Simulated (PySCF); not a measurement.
# NaHg: basis, grid and Hamiltonian, part 2 of 3

PySCF 2.14.0; each run moves one setting of the base script, with the edits that it forces. Earlier steps stand in the parts before.

## Step 4: Lanl2dz

Edit 2 changes basis set: def2-svp → lanl2dz. The core potential changes with it: totals don't compare.

input.py

```python
from pyscf import gto, scf, mcscf

mol = gto.M(
    atom='Na 0 0 0; Hg 0 0 2.803',
    basis='lanl2dz',
    ecp={'Na': 'lanl2dz', 'Hg': 'lanl2dz'},
    charge=0,
    spin=1,
    verbose=4,
)
mf = scf.ROHF(mol)
mf.kernel()
mc = mcscf.CASSCF(mf, 5, 5)
mc.kernel()
mc.analyze()
mf.dip_moment()
print('orbital energies (hartree):', mf.mo_energy[..., max(0, mol.nelec[1]-3):mol.nelec[0]+3].round(4))
```

On the command line:

```bash
$ OMP_NUM_THREADS=1 python input.py
```

Standard output:

```text
[... 4 set-up lines left out, the same as in an earlier log ...]
[INPUT] num. electrons = 13
[... 8 set-up lines left out, the same as in an earlier log ...]
nuclear repulsion = 2.2654750378309
number of shells = 10
number of NR pGTOs = 39
number of NR cGTOs = 26
basis = lanl2dz
ecp = {'Na': 'lanl2dz', 'Hg': 'lanl2dz'}
[... 15 set-up lines left out, the same as in an earlier log ...]
num. doubly occ = 6  num. singly occ = 1
[... 1 set-up line left out, the same as in an earlier log ...]
init E= -38.1110696576553
  HOMO = -0.0211979877477087  LUMO = 0.0391279440666995  gap/eV = 1.64155
cycle= 1 E= -41.4381639800667  delta_E= -3.33  |g|= 0.691  |ddm|=  2.1
  HOMO = -0.0707945101734021  LUMO = -0.0100526039009364  gap/eV = 1.65287
cycle= 2 E= -41.55840462193  delta_E= -0.12  |g|= 0.221  |ddm|= 0.849
  HOMO = -0.0631381882407988  LUMO = 0.0235248670243033  gap/eV = 2.35822
cycle= 3 E= -41.5763536568691  delta_E= -0.0179  |g|= 0.00954  |ddm|= 0.233
  HOMO = -0.0639064193126213  LUMO = 0.0242218719378638  gap/eV = 2.39809
cycle= 4 E= -41.57668964246  delta_E= -0.000336  |g|= 0.00407  |ddm|= 0.0349
  HOMO = -0.0639787110892147  LUMO = 0.0232836229702973  gap/eV = 2.37453
cycle= 5 E= -41.5767999456012  delta_E= -0.00011  |g|= 0.00141  |ddm|= 0.0282
  HOMO = -0.0636281734855731  LUMO = 0.0229998556933452  gap/eV = 2.35727
cycle= 6 E= -41.5768132037688  delta_E= -1.33e-05  |g|= 0.000376  |ddm|= 0.0125
  HOMO = -0.0635232566095117  LUMO = 0.022945289079264  gap/eV = 2.35293
cycle= 7 E= -41.5768137626969  delta_E= -5.59e-07  |g|= 8.61e-05  |ddm|= 0.00289
  HOMO = -0.0634964094226621  LUMO = 0.0229361016267563  gap/eV = 2.35195
cycle= 8 E= -41.5768137963853  delta_E= -3.37e-08  |g|= 2.46e-05  |ddm|= 0.000687
  HOMO = -0.063487923457065  LUMO = 0.0229348922951002  gap/eV = 2.35168
cycle= 9 E= -41.5768137974197  delta_E= -1.03e-09  |g|= 2.74e-06  |ddm|= 9.41e-05
  HOMO = -0.0634891177578035  LUMO = 0.0229348799843923  gap/eV = 2.35172
cycle= 10 E= -41.5768137974292  delta_E= -9.44e-12  |g|= 3.11e-07  |ddm|= 1.04e-05
  HOMO = -0.0634889282511208  LUMO = 0.0229348179528101  gap/eV = 2.35171
Extra cycle  E= -41.5768137974294  delta_E= -2.56e-13  |g|= 1e-07  |ddm|= 1.26e-06
converged SCF energy = -41.5768137974294

******** <class 'pyscf.mcscf.mc1step.CASSCF'> ********
CAS (3e+2e, 5o), ncore = 4, nvir = 17
max_cycle_macro = 50
max_cycle_micro = 4
conv_tol = 1e-07
conv_tol_grad = None
orbital rotation max_stepsize = 0.02
orbital rotation threshold for CI restart = 0.01
augmented hessian ah_max_cycle = 30
augmented hessian ah_conv_tol = 1e-12
augmented hessian ah_linear dependence = 1e-14
augmented hessian ah_level shift = 1e-08
augmented hessian ah_start_tol = 2.5
augmented hessian ah_start_cycle = 3
augmented hessian ah_grad_trust_region = 3
kf_trust_region = 3
kf_interval = 4
ci_response_space = 4
ci_grad_trust_region = 3
with_dep4 0
natorb = False
canonicalization = True
sorting_mo_energy = False
ao2mo_level = 2
internal_rotation = False
******** <class 'pyscf.fci.direct_spin1.FCISolver'> ********
max. cycles = 50
conv_tol = 1e-08
davidson only = False
linear dependence = 1e-12
level shift = 0.001
max iter space = 12
nroots = 1
pspace_size = 400
spin = None
CASCI E = -41.5782598963367  S^2 = 0.7500000
Set conv_tol_grad to 0.000316228
macro iter   1 ( 21 JK    4 micro), CASSCF E = -41.5887725828444  dE = -1.05126865e-02  S^2 = 0.7500000
               |grad[o]|=0.00403  |grad[c]|=0.0183  |ddm|=0.0291  |maxRot[o]|= 0.31
macro iter   2 ( 21 JK    4 micro), CASSCF E = -41.6024035190381  dE = -1.36309362e-02  S^2 = 0.7500000
               |grad[o]|=0.0147  |grad[c]|=0.017  |ddm|=0.0332  |maxRot[o]|=0.309
macro iter   3 ( 11 JK    4 micro), CASSCF E = -41.6033700269200  dE = -9.66507882e-04  S^2 = 0.7500000
               |grad[o]|=0.00799  |grad[c]|=0.00101  |ddm|=0.00438  |maxRot[o]|=0.0829
macro iter   4 (  3 JK    1 micro), CASSCF E = -41.6033700702437  dE = -4.33237730e-08  S^2 = 0.7500000
               |grad[o]|=7.02e-05  |grad[c]|=2.79e-05  |ddm|=2.36e-05  |maxRot[o]|=0.000593
1-step CASSCF converged in   4 macro ( 56 JK  13 micro) steps
CASSCF canonicalization
Density matrix diagonal elements [1.99066024 1.93215617 0.99885745 0.03916307 0.03916307]
CASSCF energy = -41.6033700702437
CASCI E = -41.6033700702437  E(CI) = -5.32773879275813  S^2 = 0.7500000
Natural occ [1.99066024 1.93220337 0.99881025 0.03916307 0.03916307]
Natural orbital (expansion on meta-Lowdin AOs) in CAS space
               #1        #2        #3        #4        #5
0 Na 3s         -0.00000   0.33324   0.89997  -0.00000   0.00000
0 Na 4s         -0.00000   0.03074   0.12435  -0.00000   0.00000
0 Na 3px        -0.00000   0.00000  -0.00000   0.08802   0.01897
0 Na 3py         0.00000  -0.00000   0.00000  -0.01897   0.08802
0 Na 3pz        -0.00000   0.16639  -0.09613   0.00000  -0.00000
0 Na 4px        -0.00000   0.00000  -0.00000   0.06075   0.01309
0 Na 4py         0.00000  -0.00000   0.00000  -0.01309   0.06075
0 Na 4pz        -0.00000   0.13569  -0.19777   0.00000  -0.00000
1 Hg 6s         -0.00000   0.80170  -0.22758   0.00000   0.00000
1 Hg 7s         -0.00000   0.37427  -0.18743  -0.00000   0.00000
1 Hg 6px        -0.00000   0.00000  -0.00000   0.91151   0.19648
1 Hg 6py         0.00000  -0.00000   0.00000  -0.19648   0.91151
1 Hg 6pz        -0.00000   0.01073  -0.11913  -0.00000   0.00000
1 Hg 7px        -0.00000  -0.00000  -0.00000   0.33613   0.07246
1 Hg 7py        -0.00000  -0.00000   0.00000  -0.07246   0.33613
1 Hg 7pz        -0.00000   0.10194  -0.15331  -0.00000   0.00000
1 Hg 5dxy        0.98489   0.00000   0.00000   0.00000  -0.00000
1 Hg 5dyz       -0.00000   0.00000  -0.00000  -0.00262   0.01216
1 Hg 5dz^2       0.00000  -0.21310  -0.03526  -0.00000   0.00000
1 Hg 5dxz        0.00000  -0.00000   0.00000   0.01216   0.00262
1 Hg 5dx2-y2    -0.00235   0.00000   0.00000  -0.00000  -0.00000
1 Hg 6dxy        0.17317   0.00000  -0.00000  -0.00000   0.00000
1 Hg 6dyz       -0.00000   0.00000  -0.00000   0.00282  -0.01310
1 Hg 6dz^2       0.00000  -0.05644  -0.01945  -0.00000   0.00000
1 Hg 6dxz        0.00000  -0.00000   0.00000  -0.01310  -0.00282
1 Hg 6dx2-y2    -0.00041   0.00000  -0.00000   0.00000   0.00000
<mo_coeff-mcscf|mo_coeff-hf>  1      3        0.96235151
<mo_coeff-mcscf|mo_coeff-hf>  2      2        0.96235151
<mo_coeff-mcscf|mo_coeff-hf>  3      4        0.99999901
<mo_coeff-mcscf|mo_coeff-hf>  4      1        0.98166174
<mo_coeff-mcscf|mo_coeff-hf>  5      5        0.99998839
<mo_coeff-mcscf|mo_coeff-hf>  6      6        0.98152817
<mo_coeff-mcscf|mo_coeff-hf>  7      7        0.99989922
<mo_coeff-mcscf|mo_coeff-hf>  8      8        0.52785871
<mo_coeff-mcscf|mo_coeff-hf>  8      11      -0.44739173
<mo_coeff-mcscf|mo_coeff-hf>  8      18       0.60081823
<mo_coeff-mcscf|mo_coeff-hf>  9      9        0.52785871
<mo_coeff-mcscf|mo_coeff-hf>  9      12      -0.44739173
<mo_coeff-mcscf|mo_coeff-hf>  9      17       0.60081823
<mo_coeff-mcscf|mo_coeff-hf>  10     8        0.76578001
<mo_coeff-mcscf|mo_coeff-hf>  10     11       0.52858310
<mo_coeff-mcscf|mo_coeff-hf>  11     9        0.76578001
<mo_coeff-mcscf|mo_coeff-hf>  11     12       0.52858310
<mo_coeff-mcscf|mo_coeff-hf>  12     10       0.99992505
<mo_coeff-mcscf|mo_coeff-hf>  13     13       0.99990415
<mo_coeff-mcscf|mo_coeff-hf>  14     14       0.91321523
<mo_coeff-mcscf|mo_coeff-hf>  15     15       0.91321523
<mo_coeff-mcscf|mo_coeff-hf>  16     16       0.99998311
<mo_coeff-mcscf|mo_coeff-hf>  17     12       0.41111038
<mo_coeff-mcscf|mo_coeff-hf>  17     17       0.75082861
<mo_coeff-mcscf|mo_coeff-hf>  18     11       0.41111038
<mo_coeff-mcscf|mo_coeff-hf>  18     18       0.75082861
<mo_coeff-mcscf|mo_coeff-hf>  19     19       0.99999726
<mo_coeff-mcscf|mo_coeff-hf>  20     20       0.99992251
<mo_coeff-mcscf|mo_coeff-hf>  21     21       0.99999901
<mo_coeff-mcscf|mo_coeff-hf>  22     22       0.99998840
<mo_coeff-mcscf|mo_coeff-hf>  23     24       0.92958681
<mo_coeff-mcscf|mo_coeff-hf>  24     23       0.92958681
<mo_coeff-mcscf|mo_coeff-hf>  25     25       0.99999965
<mo_coeff-mcscf|mo_coeff-hf>  26     26       0.99999987
** Largest CI components **
  [alpha occ-orbitals] [beta occ-orbitals]            CI coefficient
  [0 1 2]              [0 1]                          -0.980163718378
  [0 2 3]              [0 3]                          -0.120972232663
  [0 2 4]              [0 4]                          -0.120972232663
 ** Mulliken pop on meta-lowdin orthogonal AOs  **
 ** Mulliken pop  **
pop of  0 Na 3s           1.05015
pop of  0 Na 4s           0.01751
pop of  0 Na 3px          0.00189
pop of  0 Na 3py          0.00189
pop of  0 Na 3pz          0.06867
pop of  0 Na 4px          0.00021
pop of  0 Na 4py          0.00021
pop of  0 Na 4pz          0.07553
pop of  1 Hg 6s           1.34917
pop of  1 Hg 7s           0.31591
pop of  1 Hg 6px          0.03417
pop of  1 Hg 6py          0.03417
pop of  1 Hg 6pz          0.01448
pop of  1 Hg 7px          0.00463
pop of  1 Hg 7py          0.00463
pop of  1 Hg 7pz          0.04610
pop of  1 Hg 5dxy         1.93096
pop of  1 Hg 5dyz         1.94057
pop of  1 Hg 5dz^2        1.93346
pop of  1 Hg 5dxz         1.94057
pop of  1 Hg 5dx2-y2      1.94416
pop of  1 Hg 6dxy         0.05970
pop of  1 Hg 6dyz         0.05769
pop of  1 Hg 6dz^2        0.06004
pop of  1 Hg 6dxz         0.05769
pop of  1 Hg 6dx2-y2      0.05584
 ** Mulliken atomic charges  **
charge of    0Na =     -0.21607
charge of    1Hg =      0.21607
Mulliken spin population analysis on meta-Lowdin AOs:
 ** Mulliken pop on meta-lowdin orthogonal AOs  **
 ** Mulliken pop  **
pop of  0 Na 3s           0.81673
pop of  0 Na 4s           0.01554
pop of  0 Na 3px          0.00000
pop of  0 Na 3py          0.00000
pop of  0 Na 3pz          0.00885
pop of  0 Na 4px          0.00000
pop of  0 Na 4py          0.00000
pop of  0 Na 4pz          0.03840
pop of  1 Hg 6s           0.04785
pop of  1 Hg 7s           0.03346
pop of  1 Hg 6px          0.00000
pop of  1 Hg 6py          0.00000
pop of  1 Hg 6pz          0.01414
pop of  1 Hg 7px          0.00000
pop of  1 Hg 7py          0.00000
pop of  1 Hg 7pz          0.02309
pop of  1 Hg 5dxy         0.00004
pop of  1 Hg 5dyz         0.00000
pop of  1 Hg 5dz^2        0.00149
pop of  1 Hg 5dxz         0.00000
pop of  1 Hg 5dx2-y2      0.00000
pop of  1 Hg 6dxy         0.00000
pop of  1 Hg 6dyz        -0.00000
pop of  1 Hg 6dz^2        0.00041
pop of  1 Hg 6dxz        -0.00000
pop of  1 Hg 6dx2-y2      0.00000
 ** Mulliken atomic charges  **
charge of    0Na =      0.12047
charge of    1Hg =     11.87953
spop of 0 Na 3s         0.81673
spop of 0 Na 4s         0.01554
spop of 0 Na 3px        0.00000
spop of 0 Na 3py        0.00000
spop of 0 Na 3pz        0.00885
spop of 0 Na 4px        0.00000
spop of 0 Na 4py        0.00000
spop of 0 Na 4pz        0.03840
spop of 1 Hg 6s         0.04785
spop of 1 Hg 7s         0.03346
spop of 1 Hg 6px        0.00000
spop of 1 Hg 6py        0.00000
spop of 1 Hg 6pz        0.01414
spop of 1 Hg 7px        0.00000
spop of 1 Hg 7py        0.00000
spop of 1 Hg 7pz        0.02309
spop of 1 Hg 5dxy       0.00004
spop of 1 Hg 5dyz       0.00000
spop of 1 Hg 5dz^2      0.00149
spop of 1 Hg 5dxz       0.00000
spop of 1 Hg 5dx2-y2    0.00000
spop of 1 Hg 6dxy       0.00000
spop of 1 Hg 6dyz      -0.00000
spop of 1 Hg 6dz^2      0.00041
spop of 1 Hg 6dxz      -0.00000
spop of 1 Hg 6dx2-y2    0.00000
Mulliken atomic spins:
spin of  0Na =      0.87953
spin of  1Hg =      0.12047
Dipole moment(X, Y, Z, Debye): -0.00000,  0.00000,  1.27855
orbital energies (hartree): [-0.634  -0.634  -0.344  -0.0635  0.0229  0.0229  0.0446]
```

It took 2.6 s on 1 thread of Arm Neoverse N1, shared host.

This run: E(SCF) = -41.576814 Eh, 10 cycles, E(CAS) − E(SCF) = -0.02656 Eh, μ = 1.28 D (of the SCF density).

Natural occupations of the active orbitals: 1.99, 1.93, 1.00, 0.04, 0.04. All lie within 0.1 of a whole number.

(Part 2 of 3 ends here.)
